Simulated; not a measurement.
# ScMo3: from a guess to a relaxed structure

The task: take a trial cell of ScMo3 to zero force and stress, then test the end with a random kick.

Method: DFT PBE, scalar-relativistic, plane waves, PAW.

### Step 1. The structure to begin with

It takes space group Fm-3m (No. 225, cubic). Conventional cell: a = 6.753 Å, b = 6.753 Å, c = 6.753 Å, α = 90.00°, β = 90.00°, γ = 90.00°. Sc (site symmetry m-3m) is surrounded by 8 Mo at 2.92 Å. Around Mo (site symmetry -43m) lie 4 Sc at 2.92 Å and 4 Mo at 2.92 Å. Around Mo (site symmetry m-3m) lie 8 Mo at 2.92 Å.

Structure file:

```cif
data_structure
_symmetry_space_group_name_H-M 'Fm-3m'
_symmetry_Int_Tables_number 225
_cell_length_a 6.7534
_cell_length_b 6.7534
_cell_length_c 6.7534
_cell_angle_alpha 90.000
_cell_angle_beta 90.000
_cell_angle_gamma 90.000
_cell_volume 308.01
loop_
_atom_site_label
_atom_site_type_symbol
_atom_site_symmetry_multiplicity
_atom_site_Wyckoff_symbol
_atom_site_fract_x
_atom_site_fract_y
_atom_site_fract_z
_atom_site_occupancy
Sc1 Sc 4 a 0.00000 0.00000 0.00000 1
Mo1 Mo 8 c 0.25000 0.75000 0.75000 1
Mo2 Mo 4 b 0.50000 0.00000 0.00000 1
```

The cell is invented: species swapped into a database cell of YCd3 (Fm-3m, No. 225), with Sc on the Y sites and Mo on the Cd sites. Its size is a rough estimate.

### Step 2. A first look at the guess

Contents of input.yaml:

```yaml
crystal:
  lattice:
    - [0.0, 3.3766891, 3.3766891]
    - [3.3766891, 0.0, 3.3766891]
    - [3.3766891, 3.3766891, 0.0]
  atoms:
    - { symbol: Sc, position: [0.0, 0.0, 0.0] }
    - { symbol: Mo, position: [0.25, 0.25, 0.25] }
    - { symbol: Mo, position: [0.75, 0.75, 0.75] }
    - { symbol: Mo, position: [0.5, 0.5, 0.5] }
basis:
  ecutwfc: 420
kpoints:
  mp_grid: { grid: [4, 4, 4] }
hamiltonian:
  xc: pbe
scf:
  occupations: { method: gaussian, width: 0.1 }
  lower_state_search: "off"
output:
  forces: true
  stress: true
  eigenvalues: true
```

Run with:

```sh
$ dft run input.yaml --threads 1 --pin off --max-ram 2560MiB --backend cpu --events-out ev --progress --plain --runs-dir out
```

The log of the run (excerpt; [...] marks lines left out):

```text
Warning: RAYON_NUM_THREADS=1 ignored (pool sized by the plan → 1); use --threads N
[...]
Pseudopotentials: kind: paw
Pseudopotential: Sc, paw, valence charge 11, recommended cutoff 420 eV (normal), Sc.paw
Pseudopotential: Mo, paw, valence charge 14, recommended cutoff 420 eV (normal), Mo.paw
Functional definition: PBE
[...]
Crystal: 4 atoms, lattice volume = 77.002 Å³
Basis set: ecut = 420 eV, 1459 PW (Γ), exchange–correlation on 64×64×64 points (8 copies of the dense FFT grid, shifted against one another)
Bands: 32, of which v1, the nominal top of the filled ones, is band 27 counted from 1 (26 counted from 0)
Symmetry: 48 space group operations
Space group: Fm-3m (ITA 225), of the structure as read, at distance tolerance 4.3e-5 Å
[...]
SCF converged after 6 iterations
Free energy (F): -17002.594755 eV
[...]
E sigma→0 (E₀):  -17002.578743 eV
Entropy (-TS):   -0.032025 eV (-8.006 meV/atom)
Fermi energy:    14.985153 eV
[...]
--- Forces (eV/Å), atoms counted from 1 ---
  atom   1  Sc    -0.00000000     0.00000000    -0.00000000
  atom   2  Mo    -0.00000000     0.00000000     0.00000000
  atom   3  Mo    -0.00000000    -0.00000000     0.00000000
  atom   4  Mo     0.00000000     0.00000000    -0.00000000
[...]
--- Stress (GPa, compression-positive) ---
      -19.780295      -0.000000       0.000000
        0.000000     -19.780295      -0.000000
        0.000000      -0.000000     -19.780295
  P = ⅓ Tr σ = -19.7803 GPa (-197.803 kbar)
--- Band table (eV; the first three rows and the last of 8) ---
[...]
```

Run time: 5.1 s. Hardware: 1 thread of Intel Xeon at 2.50GHz (Skylake/Cascade Lake), shared host; peak memory 0.35 GiB.

The probe gives pressure -19.8 GPa, largest force 0.00 eV/Å, gap on this mesh none (metal). A guess like this is first relaxed loosely on the coarse mesh.

### Step 3. Coarse relaxation

Changes to input.yaml since step 2:

```diff
@@ -23 +23,6 @@
   eigenvalues: true
+relax:
+  adjacent_minimum: "off"
+  f_tol: 0.04
+  max_steps: 70
+  cell: { stress_tol: 0.4 }
```

Run with:

```sh
$ dft run input.yaml --threads 1 --pin off --max-ram 2560MiB --backend cpu --events-out ev --progress --plain --runs-dir out
```

The log of the run:

```text
Warning: RAYON_NUM_THREADS=1 ignored (pool sized by the plan → 1); use --threads N
Engine: dft, x86_64-unknown-linux-gnu
Pseudopotentials: kind: paw
Pseudopotential: Sc, paw, valence charge 11, recommended cutoff 420 eV (normal), Sc.paw
Pseudopotential: Mo, paw, valence charge 14, recommended cutoff 420 eV (normal), Mo.paw
Functional definition: PBE
  parameter kappa = 0.804
  parameter beta = 0.06672455060314922
  exchange = pbe_x(kappa = kappa, mu = beta*pi^2/3)
  correlation = pbe_c(beta = beta)
Crystal: 4 atoms, lattice volume = 77.002 Å³
Basis set: ecut = 420 eV, 1459 PW (Γ), exchange–correlation on 64×64×64 points (8 copies of the dense FFT grid, shifted against one another)
Bands: 32, of which v1, the nominal top of the filled ones, is band 27 counted from 1 (26 counted from 0)
Symmetry: 48 space group operations
Space group: Fm-3m (ITA 225), of the structure as read, at distance tolerance 4.3e-5 Å
k-points: 8 of 64
Non-local potential: Sc, projectors of the file, l = 0: 3, l = 1: 2, l = 2: 3, l = 3: 1
Non-local potential: Mo, projectors of the file, l = 0: 3, l = 1: 2, l = 2: 2, l = 3: 1
PAW form: soft (Blöchl's): semilocal exchange-correlation on the pseudo side does not see the compensation charge
PAW one-centre angular grid: Sc, 590 points (default); XC on 64 Gauss nodes
PAW one-centre angular grid: Mo, 590 points (default); XC on 64 Gauss nodes
Initial density: superposition of atomic densities (neutral atoms: chi_scale 0, normalization atom), corrected by the library's trained network
Initial wavefunctions: pseudopotential atomic-orbital guess
Functional: x = pbe(κ = 0.804, μ = 0.2195149727645171), c = pbe(β = 0.06672455060314922)
SCF iter   1: F=—  HF=-17002.610867 eV  |F-HF|=—  |Δ(HF+E_count)|=         —  Δρ=1.11e-2  dr2=2.21e-1  ethr=1.77e-3  ⟨swp⟩=4.0  Hψ=830  notcnv=0
preconditioner: auto → Kerker (q_TF=auto, 2.564 Å⁻¹)  [metal: Δε(μ)=0.095 eV  Ē_g=3.106 eV  σ=0.100 eV  W_gap=0.47  n_scr=14 (ndim 8)  ℏωp=19.4 eV  f_vac=0.000  D(μ)=5.72/eV (n_scr^D=58)]
SCF iter   2: F=—  HF=-17002.597493 eV  |F-HF|=—  |Δ(HF+E_count)|=   1.34e-2  Δρ=4.62e-3  dr2=3.76e-2  ethr=4.17e-4  ⟨swp⟩=1.0  Hψ=320  notcnv=0
SCF iter   3: F=—  HF=-17002.594699 eV  |F-HF|=—  |Δ(HF+E_count)|=   2.79e-3  Δρ=6.03e-4  dr2=2.06e-4  ethr=7.10e-5  ⟨swp⟩=2.0  Hψ=282  notcnv=0
SCF iter   4: F=—  HF=-17002.594754 eV  |F-HF|=—  |Δ(HF+E_count)|=   5.49e-5  Δρ=1.29e-4  dr2=1.64e-5  ethr=3.88e-7  ⟨swp⟩=2.1  Hψ=370  notcnv=0
SCF iter   5: F=—  HF=-17002.594755 eV  |F-HF|=—  |Δ(HF+E_count)|=   1.36e-6  Δρ=3.93e-5  dr2=9.50e-7  ethr=3.10e-8  ⟨swp⟩=2.0  Hψ=320  notcnv=0
SCF iter   6: F=-17002.594755 eV  HF=-17002.594755 eV  |F-HF|=6.47e-8  |Δ(HF+E_count)|=   3.57e-8  Δρ=8.18e-6  dr2=8.91e-8  ethr=1.89e-10  ⟨swp⟩=6.0  Hψ=1047  notcnv=0
SCF 1 converged in 6 iterations: F = -17002.594755 eV  dr2 = 8.91e-8
relax step   1: F+E_penalty+E_count = -17002.59475504 eV  Δ(F+E_penalty+E_count) = +0.000e0 eV  max|allowed force component| = 7.517e-18 eV/Å  Δτ_max = 0.0000 Å  P = -19.780 GPa  Ω = 77.002 Å³  (6 SCF iters, dr2 threshold 1.00e-7 eV, accepted)
Crystal: 4 atoms, lattice volume = 66.281 Å³
Basis set: ecut = 420 eV, 1291 PW (Γ), exchange–correlation on 64×64×64 points (8 copies of the dense FFT grid, shifted against one another)
Initial density: handed on by an earlier stage of this run
Initial wavefunctions: those handed on with the density
iter 1 solved again at ethr=1.49e-3 eV; its pass at ethr=3.10e-3 eV (dr2=7.87e-1 eV) is discarded
SCF iter   1: F=—  HF=-17003.446556 eV  |F-HF|=—  |Δ(HF+E_count)|=         —  Δρ=2.25e-2  dr2=7.92e-1  ethr=1.49e-3  ⟨swp⟩=1.0  Hψ=1445  notcnv=0
preconditioner: auto → none  [insulator: Δε(μ)=0.225 eV  Ē_g=3.706 eV  σ=0.100 eV  W_gap=0.59  n_scr=14 (ndim 8)  ℏωp=20.9 eV  f_vac=0.000  D(μ)=6.77/eV (n_scr^D=88)  ε∞_Penn≈32.8]
SCF iter   2: F=—  HF=-17003.336726 eV  |F-HF|=—  |Δ(HF+E_count)|=   1.10e-1  Δρ=6.43e-3  dr2=2.79e-2  ethr=1.49e-3  ⟨swp⟩=2.2  Hψ=382  notcnv=0
SCF iter   3: F=—  HF=-17003.333927 eV  |F-HF|=—  |Δ(HF+E_count)|=   2.80e-3  Δρ=2.40e-3  dr2=2.89e-3  ethr=5.27e-5  ⟨swp⟩=2.0  Hψ=327  notcnv=0
SCF iter   4: F=—  HF=-17003.334231 eV  |F-HF|=—  |Δ(HF+E_count)|=   3.04e-4  Δρ=8.49e-4  dr2=3.03e-4  ethr=5.46e-6  ⟨swp⟩=1.5  Hψ=275  notcnv=0
SCF iter   5: F=—  HF=-17003.334260 eV  |F-HF|=—  |Δ(HF+E_count)|=   2.88e-5  Δρ=1.19e-4  dr2=1.21e-5  ethr=5.73e-7  ⟨swp⟩=2.9  Hψ=468  notcnv=0
SCF iter   6: F=-17003.334259 eV  HF=-17003.334259 eV  |F-HF|=1.72e-7  |Δ(HF+E_count)|=   3.01e-7  Δρ=2.37e-5  dr2=2.75e-7  ethr=7.55e-10  ⟨swp⟩=4.6  Hψ=1078  notcnv=0
SCF 2 converged in 6 iterations: F = -17003.334259 eV  dr2 = 2.75e-7
relax step   2: F+E_penalty+E_count = -17003.33425910 eV  Δ(F+E_penalty+E_count) = -7.395e-1 eV  max|allowed force component| = 9.107e-18 eV/Å  Δτ_max = 0.0000 Å  P = +0.437 GPa  Ω = 66.281 Å³  energy of the carried Pulay correction = +2.235e-3 eV  (6 SCF iters, dr2 threshold 4.00e-7 eV, accepted)
Crystal: 4 atoms, lattice volume = 66.481 Å³
iter 1 solved again at ethr=5.85e-7 eV; its pass at ethr=3.10e-3 eV (dr2=3.10e-4 eV) is discarded
SCF iter   1: F=—  HF=-17003.334465 eV  |F-HF|=—  |Δ(HF+E_count)|=         —  Δρ=4.35e-4  dr2=3.04e-4  ethr=5.85e-7  ⟨swp⟩=2.5  Hψ=1138  notcnv=0
preconditioner: auto → none  [insulator: Δε(μ)=0.153 eV  Ē_g=3.690 eV  σ=0.100 eV  W_gap=0.62  n_scr=14 (ndim 8)  ℏωp=20.9 eV  f_vac=0.000  D(μ)=7.12/eV (n_scr^D=112)  ε∞_Penn≈33.0]
SCF iter   2: F=—  HF=-17003.334420 eV  |F-HF|=—  |Δ(HF+E_count)|=   4.51e-5  Δρ=1.48e-4  dr2=1.73e-5  ethr=5.73e-7  ⟨swp⟩=2.0  Hψ=338  notcnv=0
SCF iter   3: F=—  HF=-17003.334418 eV  |F-HF|=—  |Δ(HF+E_count)|=   2.25e-6  Δρ=4.82e-5  dr2=1.30e-6  ethr=3.26e-8  ⟨swp⟩=2.0  Hψ=328  notcnv=0
iter 4 did not close the SCF: its close was put off for the readings that it lacked (scf_convergence_deferred on its scf_iter line)
SCF iter   4: F=-17003.334418 eV  HF=-17003.334418 eV  |F-HF|=3.37e-9  |Δ(HF+E_count)|=   1.35e-7  Δρ=1.58e-5  dr2=7.99e-8  ethr=2.46e-9  ⟨swp⟩=2.0  Hψ=329  notcnv=0
iter 5 did not close the SCF: its close was put off for the readings that it lacked (scf_convergence_deferred on its scf_iter line)
SCF iter   5: F=-17003.334418 eV  HF=-17003.334418 eV  |F-HF|=1.19e-9  |Δ(HF+E_count)|=   2.78e-8  Δρ=1.66e-6  dr2=1.74e-9  ethr=1.51e-10  ⟨swp⟩=2.8  Hψ=452  notcnv=0
SCF iter   6: F=-17003.334418 eV  HF=-17003.334418 eV  |F-HF|=5.09e-11  |Δ(HF+E_count)|=  1.27e-10  Δρ=4.96e-7  dr2=7.81e-11  ethr=3.29e-12  ⟨swp⟩=1.0  Hψ=688  notcnv=0
SCF 3 converged in 6 iterations: F = -17003.334418 eV  dr2 = 7.81e-11
relax step   3: F+E_penalty+E_count = -17003.33441813 eV  Δ(F+E_penalty+E_count) = -1.590e-4 eV  max|allowed force component| = 1.388e-17 eV/Å  Δτ_max = 0.0000 Å  P = -0.109 GPa  Ω = 66.481 Å³  energy of the carried Pulay correction = +2.191e-3 eV  (6 SCF iters, dr2 threshold 4.00e-7 eV, accepted)
Initial wavefunctions: pseudopotential atomic-orbital guess (no wavefunctions were taken with the density)
iter 1 solved again at ethr=4.28e-8 eV; its pass at ethr=3.10e-3 eV (dr2=2.27e-5 eV) is discarded
SCF iter   1: F=—  HF=-17003.332125 eV  |F-HF|=—  |Δ(HF+E_count)|=         —  Δρ=2.82e-4  dr2=6.89e-6  ethr=4.28e-8  ⟨swp⟩=3.0  Hψ=1457  notcnv=0
preconditioner: auto → none  [insulator: Δε(μ)=0.156 eV  Ē_g=3.690 eV  σ=0.100 eV  W_gap=0.63  n_scr=14 (ndim 8)  ℏωp=20.9 eV  f_vac=0.000  D(μ)=7.12/eV (n_scr^D=112)  ε∞_Penn≈33.0]
SCF iter   2: F=—  HF=-17003.332129 eV  |F-HF|=—  |Δ(HF+E_count)|=   3.81e-6  Δρ=1.37e-4  dr2=1.47e-6  ethr=1.30e-8  ⟨swp⟩=2.0  Hψ=406  notcnv=0
SCF iter   3: F=—  HF=-17003.332129 eV  |F-HF|=—  |Δ(HF+E_count)|=   2.51e-8  Δρ=1.26e-5  dr2=8.25e-8  ethr=2.78e-9  ⟨swp⟩=2.0  Hψ=465  notcnv=0
SCF iter   4: F=—  HF=-17003.332129 eV  |F-HF|=—  |Δ(HF+E_count)|=   3.31e-9  Δρ=4.60e-6  dr2=9.35e-9  ethr=1.56e-10  ⟨swp⟩=2.4  Hψ=386  notcnv=0
iter 5 did not close the SCF: its close was put off for the readings that it lacked (scf_convergence_deferred on its scf_iter line)
SCF iter   5: F=-17003.332129 eV  HF=-17003.332129 eV  |F-HF|=2.80e-10  |Δ(HF+E_count)|=  8.55e-10  Δρ=1.39e-6  dr2=6.47e-10  ethr=1.76e-11  ⟨swp⟩=2.0  Hψ=331  notcnv=0
SCF iter   6: F=-17003.332129 eV  HF=-17003.332129 eV  |F-HF|=3.64e-12  |Δ(HF+E_count)|=  5.82e-11  Δρ=2.15e-7  dr2=1.36e-11  ethr=1.22e-12  ⟨swp⟩=2.0  Hψ=752  notcnv=0
SCF 4 converged in 6 iterations: F = -17003.332129 eV  dr2 = 1.36e-11
relax step   4: F+E_penalty+E_count = -17003.33212877 eV  Δ(F+E_penalty+E_count) = +2.289e-3 eV  max|allowed force component| = 9.830e-18 eV/Å  Δτ_max = 0.0000 Å  P = -0.110 GPa  Ω = 66.481 Å³  stress off target by 1.10e-1 GPa  SCF on the basis re-selected at this cell (its energy is not comparable with the rows above)  (6 SCF iters)
basis re-selected at this cell: Δ(F+E_penalty+E_count) = +2.289e-3 eV, ΔP = -0.001 GPa vs the last step (what re-selecting the basis moved, of the pressure what is left beyond the Pulay correction that the steps carried, after the strain that the cell walked since its last selection, with what the two solves' SCF thresholds leave and, on support functions, any second-order correction that the steps lacked; it is no measure of the basis error at this ecutwfc). This SCF's stress stands 1.10e-1 GPa from its target on what of the cell is left free (relax.cell.stress_tol is 4.00e-1 GPa) and its largest allowed force component is 9.83e-18 eV/Å (relax.f_tol is 4.00e-2 eV/Å): within both
SCF converged after 6 iterations
Free energy (F): -17003.332129 eV
Harris-Foulkes:  -17003.332129 eV  (|F-HF|=3.64e-12)
Internal energy: -17003.296516 eV  (E = F + TS)
E sigma→0 (E₀):  -17003.314322 eV
Entropy (-TS):   -0.035613 eV (-8.903 meV/atom)
Fermi energy:    17.842748 eV
--- Per-component energies (eV) ---
  E_band       = -334.814324
  E_kinetic    = 1586.694598
  E_local      = -3206.361608  (includes V_loc(G=0)·N_el)
  E_nonlocal   = 513.847625
  E_hartree    = 1068.492208
  E_xc         = -655.185610
  E_vxc        = -816.738688  (∫ρ·V_xc dr)
  E_paw        = -10560.209009  (= ΣΔE_a)
  E_vpaw       = -549.240883  (= ΣTr[D̂ρ^β])
  E_aug_tail   = 0.000140  (compensation charges beyond the density's cutoff)
  E_ewald      = -5750.574860
  E_smearing   = -0.035613  (= −TS)
  E_closure    = -0.000000  (closes the sum)
  Σ components = -17003.332129   (vs F -17003.332129, Δ=0.00e0)
--- Forces (eV/Å), atoms counted from 1 ---
  atom   1  Sc    -0.00000000     0.00000000     0.00000000
  atom   2  Mo    -0.00000000     0.00000000    -0.00000000
  atom   3  Mo     0.00000000     0.00000000    -0.00000000
  atom   4  Mo     0.00000000    -0.00000000    -0.00000000
  max |Σ_I F_I| component: 9.83e-18 eV/Å
--- Stress (GPa, compression-positive) ---
       -0.109748       0.000000       0.000000
        0.000000      -0.109748       0.000000
        0.000000       0.000000      -0.109748
  P = ⅓ Tr σ = -0.1097 GPa (-1.097 kbar)
--- Band table (eV; the first three rows and the last of 8) ---
  k-point 0: bands = ["-42.6726", "-42.4264", "-42.3941", "-30.2096", "-16.8788", "-16.8788", "-16.8788", "-16.6513", "-16.6513", "-16.6513", "-16.2828", "-16.2828", "-16.2828", "-8.9423", "-8.9423", "-8.9423", "11.7148", "13.9395", "13.9395", "16.0570", "16.0570", "16.0570", "16.4593", "16.4593", "16.4593", "18.3227", "18.3227", "18.3227", "20.1938", "20.1938", "20.7524", "20.7524"]
  k-point 1: bands = ["-42.6479", "-42.4338", "-42.4119", "-30.2115", "-16.9317", "-16.9317", "-16.9248", "-16.6070", "-16.6070", "-16.5316", "-16.3542", "-16.2749", "-16.2749", "-8.9463", "-8.9394", "-8.9394", "12.6102", "14.5337", "14.5337", "15.3369", "15.8728", "15.8728", "16.4966", "16.6161", "16.6161", "17.8115", "17.8115", "18.7087", "20.0427", "20.0427", "20.2498", "20.6990"]
  k-point 2: bands = ["-42.6171", "-42.4506", "-42.4262", "-30.2135", "-16.9712", "-16.9712", "-16.8943", "-16.5781", "-16.5781", "-16.5729", "-16.3421", "-16.2650", "-16.2650", "-8.9482", "-8.9365", "-8.9365", "14.3947", "14.9103", "15.5895", "15.5895", "15.8256", "15.9186", "15.9186", "16.3299", "16.3299", "16.9428", "16.9719", "16.9719", "20.0465", "20.0465", "20.6231", "20.6231"]
  k-point 7: bands = ["-42.5935", "-42.4503", "-42.4503", "-30.2146", "-17.0794", "-16.9244", "-16.9244", "-16.6949", "-16.4507", "-16.4500", "-16.3250", "-16.3250", "-16.2610", "-8.9419", "-8.9419", "-8.9259", "14.4769", "14.4769", "14.5887", "14.6711", "16.1844", "16.6939", "16.6939", "17.0179", "17.0681", "17.0681", "17.4917", "18.2879", "19.5098", "19.7847", "19.7847", "19.9876"]
--- Relaxed structure (3 steps of the walk, 3 accepted, 1 SCFs on fresh bases) ---
  F+E_penalty+E_count = -17003.33212877 eV   max|allowed force component| = 9.830e-18 eV/Å   (the final SCF, on the basis selected at the relaxed cell)
  cell:  # Å, volume = 66.4806 Å³
    - [-1.3956542458853079e-33, 3.21530131246008, 3.21530131246008]
    - [3.21530131246008, -1.9903797003498377e-35, 3.21530131246008]
    - [3.21530131246008, 3.21530131246008, -4.585834829606031e-34]
  atoms:
    - { symbol: Sc, position: [-3.1364440973261424e-33, 2.573250277078283e-33, 1.963566138181361e-33] }
    - { symbol: Mo, position: [0.25, 0.25, 0.25] }
    - { symbol: Mo, position: [0.75, 0.75, 0.75] }
    - { symbol: Mo, position: [0.5, 0.5, 0.5] }
```

It took 26 s on 1 thread of Intel Xeon at 2.50GHz (Skylake/Cascade Lake), shared host; peak memory 0.37 GiB.

The steps of the relaxation:

| step | energy from step 1 (eV/cell) | largest force component (eV/Å) | pressure (GPa) | volume (Å³) |
| --- | --- | --- | --- | --- |
| 1 | 0.0000 | 0.0000 | -19.78 | 77.00 |
| 2 | -0.7395 | 0.0000 | 0.44 | 66.28 |
| 3 | -0.7397 | 0.0000 | -0.11 | 66.48 |
| 4 | -0.7374 | 0.0000 | -0.11 | 66.48 |

Step 1 is the start. Step 4 repeats the geometry before it on a plane-wave basis chosen anew for that cell, so its energy need not be comparable with the rows above.

Lengths and angles in the start's conventional setting:

|  | before | after | change |
| --- | --- | --- | --- |
| a (Å) | 6.753 | 6.431 | -4.8 % |
| b (Å) | 6.753 | 6.431 | -4.8 % |
| c (Å) | 6.753 | 6.431 | -4.8 % |
| volume (Å³/atom) | 19.25 | 16.62 | -13.7 % |
| shortest distance (Å) | 2.924 | 2.785 | -4.8 % |
| space group (0.01 Å) | Fm-3m | Fm-3m | same |

Forces and stress were held to the start's 48 operations: a distortion of lower symmetry was not tested.

### Step 4. Coarse relaxation, continued

The end of the coarse run is made exact in the group found at a tolerance of 0.06 Å and reduced to its primitive cell.

Changes to input.yaml since step 3:

```diff
@@ -2,5 +2,5 @@
   lattice:
-    - [0.0, 3.3766891, 3.3766891]
-    - [3.3766891, 0.0, 3.3766891]
-    - [3.3766891, 3.3766891, 0.0]
+    - [0.0, 3.2153013125, 3.2153013125]
+    - [3.2153013125, 0.0, 3.2153013125]
+    - [3.2153013125, 3.2153013125, 0.0]
   atoms:
@@ -13,3 +13,3 @@
 kpoints:
-  mp_grid: { grid: [4, 4, 4] }
+  mp_grid: { grid: [6, 6, 6] }
 hamiltonian:
```

Run with:

```sh
$ dft run input.yaml --threads 1 --pin off --max-ram 2560MiB --backend cpu --events-out ev --progress --plain --runs-dir out
```

The log of the run (excerpt; [...] marks lines left out):

```text
[...]
relax step   2: F+E_penalty+E_count = -17003.34675098 eV  Δ(F+E_penalty+E_count) = -1.102e-8 eV  max|allowed force component| = 1.012e-17 eV/Å  Δτ_max = 0.0000 Å  P = -0.182 GPa  Ω = 66.481 Å³  stress off target by 1.82e-1 GPa  SCF on the basis re-selected at this cell (its energy is not [...]
SCF converged after 7 iterations
Free energy (F): -17003.346751 eV
[...]
E sigma→0 (E₀):  -17003.330680 eV
[...]
  F+E_penalty+E_count = -17003.34675098 eV   max|allowed force component| = 1.012e-17 eV/Å   (the final SCF, on the basis selected at the relaxed cell)
  cell:  # Å, volume = 66.4806 Å³
    - [0.0, 3.2153013125, 3.2153013125]
    - [3.2153013125, 0.0, 3.2153013125]
    - [3.2153013125, 3.2153013125, 0.0]
  atoms:
    - { symbol: Sc, position: [0.0, 0.0, 0.0] }
    - { symbol: Mo, position: [0.25, 0.25, 0.25] }
    - { symbol: Mo, position: [0.75, 0.75, 0.75] }
    - { symbol: Mo, position: [0.5, 0.5, 0.5] }
```

Wall time 18 s (1 thread of Intel Xeon at 2.50GHz (Skylake/Cascade Lake), shared host); peak memory 0.38 GiB.

### Step 5. Spin check on a coarse mesh

Contents of input.yaml:

```yaml
crystal:
  lattice:
    - [0.0, 3.2153013125, 3.2153013125]
    - [3.2153013125, 0.0, 3.2153013125]
    - [3.2153013125, 3.2153013125, 0.0]
  atoms:
    - { symbol: Sc, position: [0.0, 0.0, 0.0], spin: 1.0 }
    - { symbol: Mo, position: [0.25, 0.25, 0.25], spin: 1.0 }
    - { symbol: Mo, position: [0.75, 0.75, 0.75], spin: 1.0 }
    - { symbol: Mo, position: [0.5, 0.5, 0.5], spin: 1.0 }
basis:
  ecutwfc: 420
kpoints:
  mp_grid: { grid: [6, 6, 6] }
hamiltonian:
  xc: pbe
scf:
  occupations: { method: gaussian, width: 0.1 }
  lower_state_search: "off"
output:
  forces: true
  stress: true
  eigenvalues: true
  populations: true
magnetization:
  spin_polarized: true
```

Run with:

```sh
$ dft run input.yaml --threads 1 --pin off --max-ram 2560MiB --backend cpu --events-out ev --progress --plain --runs-dir out
```

The log of the run (excerpt; [...] marks lines left out):

```text
[...]
SCF converged after 17 iterations
Magnetization: -0.0000 μB (26.5000 up, 26.5000 down)
Absolute magnetization: 0.0000 μB (∫|ρ↑−ρ↓|, with the PAW one-centre terms)
Spin contamination: 0.0000 ħ² per cell (⟨S²⟩ above its minimum at these occupations)
[...]
       -0.181754       0.000000       0.000000
        0.000000      -0.181754      -0.000000
        0.000000       0.000000      -0.181754
  P = ⅓ Tr σ = -0.1818 GPa (-1.818 kbar)
--- Band table (eV; the first three rows and the last of 32) ---
[...]
--- Löwdin populations: 4 sites ---
  site symbol       q [e]    m [muB]
     0     Sc     10.6938    -0.0000
     1     Mo     14.0717    -0.0000
     2     Mo     14.0717    -0.0000
     3     Mo     13.9199     0.0000
  spilling = 0.004582 (of n_electrons = 53.000000)
```

Run time: 29 s. Hardware: 1 thread of Intel Xeon at 2.50GHz (Skylake/Cascade Lake), shared host; peak memory 0.4 GiB.

Per atom:

```tsv
atom	Löwdin electrons
Sc1	10.69
Mo2	14.07
Mo3	14.07
Mo4	13.92
```

The Löwdin counts miss 0.24 of the 53 electrons, which the atomic orbitals do not span, so they are no charges.

The same cell is solved with trial moments on Mo and Sc. The largest site moment that stays is 0.00 μB and the cell's total 0.00 μB. The workflow keeps spin only above 0.25 μB on a site, so the next run goes without spin.

(Part 1 of 3 ends here.)
